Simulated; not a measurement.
# CH6O2Sn: rigid scan of one bond length

How does the energy of CH6O2Sn change as one bond is stretched? Wanted for CH6O2Sn: a rigid scan of one bond length.

All numbers are computed with an electronic-structure code through its Python package. Level of theory: r2SCAN/def2-SVP.

### 1 Starting point

Bond lengths: C1–O2 1.370 Å, O2–Sn3 1.967 Å, Sn3–O4 2.071 Å, C1–H5 1.109 Å, C1–H6 1.185 Å, C1–H7 1.124 Å, Sn3–H8 1.728 Å, Sn3–H9 1.799 Å, O4–H10 0.970 Å. Angles: C1–O2–Sn3 104.5°, O2–C1–H5 114.6°, O2–C1–H6 106.9°, O2–C1–H7 112.9°, H5–C1–H6 105.1°, H5–C1–H7 112.2°, H6–C1–H7 104.1°, O2–Sn3–O4 110.7°, O2–Sn3–H8 112.1°, O2–Sn3–H9 109.3°, O4–Sn3–H8 107.3°, O4–Sn3–H9 106.6°, H8–Sn3–H9 110.6°, Sn3–O4–H10 99.5°.

The script holds or builds the structure itself.

### 2 The script

Contents of ch6o2sn.py:

```python
"""Potential curve of CH6O2Sn along one bond."""

import warnings

import dft as az
import matplotlib.pyplot as plt
import numpy as np

warnings.simplefilter("ignore", az.DeckWarning)

geometry_ang = [
    ("C", (-1.2023, 0.6883, -0.5377)),
    ("O", (-1.0096, 0.3561, 0.7775)),
    ("Sn", (0.5757, -0.808, 0.7654)),
    ("O", (2.2852, 0.2848, 0.3494)),
    ("H", (-1.452, -0.1662, -1.1985)),
    ("H", (-2.1505, 1.3974, -0.5778)),
    ("H", (-0.3708, 1.3185, -0.9553)),
    ("H", (0.4598, -2.0534, -0.4275)),
    ("H", (0.804, -1.5176, 2.4032)),
    ("H", (2.1438, 0.4489, -0.5959)),
]
molecule = az.Crystal.molecule()
for symbol, xyz in geometry_ang:
    molecule = molecule.atom(symbol, xyz)

symbols = [site.symbol for site in molecule.cartesian_sites]
start = np.array([site.position_ang for site in molecule.cartesian_sites])
axis = (start[8] - start[2]) / np.linalg.norm(start[8] - start[2])
moving = [8]
lengths, energies = [1.584, 1.655, 1.727, 1.799, 1.871, 1.943, 2.015, 2.123], []
for length in lengths:
    xyz = start.copy()
    xyz[moving] += (length - np.linalg.norm(start[8] - start[2])) * axis
    point = az.Crystal.molecule()
    for symbol, xyz in zip(symbols, xyz):
        point = point.atom(symbol, xyz.tolist())
    base = point.calculation().basis(gaussian="def2-SVP").functional("r2scan")
    data = base.run(threads=1).report
    energies.append(data["free_energy_ev"])
    print(f"r = {length:6.3f} A  E = {energies[-1]:.5f} eV  <S^2> = {abs(data['mean_field']['state']['spin_squared']):.3f}")

# quartic fit about the minimum
fit = np.polynomial.Polynomial.fit(lengths, np.array(energies) - min(energies), 4).convert()
roots = [r.real for r in fit.deriv().roots() if abs(r.imag) < 1e-9 and fit.deriv(2)(r.real) > 0]
r_e = min(roots, key=lambda r: abs(r - lengths[int(np.argmin(energies))]))
print(f"minimum of the fit at {r_e:.4f} A, force constant {fit.deriv(2)(r_e):.2f} eV/A^2")
plt.figure(figsize=(4.5, 3))
plt.plot(lengths, np.array(energies) - min(energies), "o-")
plt.xlabel("bond length (A)")
plt.ylabel("E - E(min) (eV)")
plt.tight_layout()
plt.savefig("scan.png", dpi=100)
```

### 3 Launch

The run is started by

```console
> python ch6o2sn.py
```

Output:

```text
r =  1.584 A  E = -11054.67425 eV  <S^2> = 0.000
r =  1.655 A  E = -11054.77948 eV  <S^2> = 0.000
r =  1.727 A  E = -11054.79697 eV  <S^2> = 0.000
r =  1.799 A  E = -11054.74677 eV  <S^2> = 0.000
r =  1.871 A  E = -11054.64630 eV  <S^2> = 0.000
r =  1.943 A  E = -11054.50914 eV  <S^2> = 0.000
r =  2.015 A  E = -11054.34593 eV  <S^2> = 0.000
r =  2.123 A  E = -11054.06990 eV  <S^2> = 0.000
minimum of the fit at 1.7073 A, force constant 14.14 eV/A^2
```

Wall time 42 s (1 thread of Arm Neoverse V2, shared host); peak memory 0.26 GiB.

Lines on the test bed's own set-up are left out of the output.

### 4 The engine's runs

From the records of these 8 runs:

| run | distance (Å) | energy from run 3 (eV) | SCF cycles | CPU time (s) |
| --- | --- | --- | --- | --- |
| 1 | 1.58 | 0.1227 | 18 | 5.4 |
| 2 | 1.66 | 0.0175 | 18 | 4.9 |
| 3 | 1.73 | 0.0000 | 16 | 4.5 |
| 4 | 1.80 | 0.0502 | 16 | 5 |
| 5 | 1.87 | 0.1507 | 17 | 5 |
| 6 | 1.94 | 0.2878 | 18 | 5.4 |
| 7 | 2.02 | 0.4510 | 18 | 5.4 |
| 8 | 2.12 | 0.7271 | 17 | 5 |

### 5 Summary of results

| quantity | value |
| --- | --- |
| bond length at the fit's minimum | 1.7073 Å |
| runs compared | 8 |
| range of energy | 0.727 eV |
| lowest point, distance (Å) | 1.73 |

**Reading.** The curve has its lowest point inside the range, at 1.73. The ends stand 0.123 and 0.727 eV above it. What to keep in mind:
- The rest of the molecule is held rigid at a force-field or estimated start geometry, and the basis set is modest; single-reference methods fail as a bond breaks.
- def2 sets replace the cores of elements past krypton by effective core potentials.
- The orbitals are restricted, so S² is zero by construction.
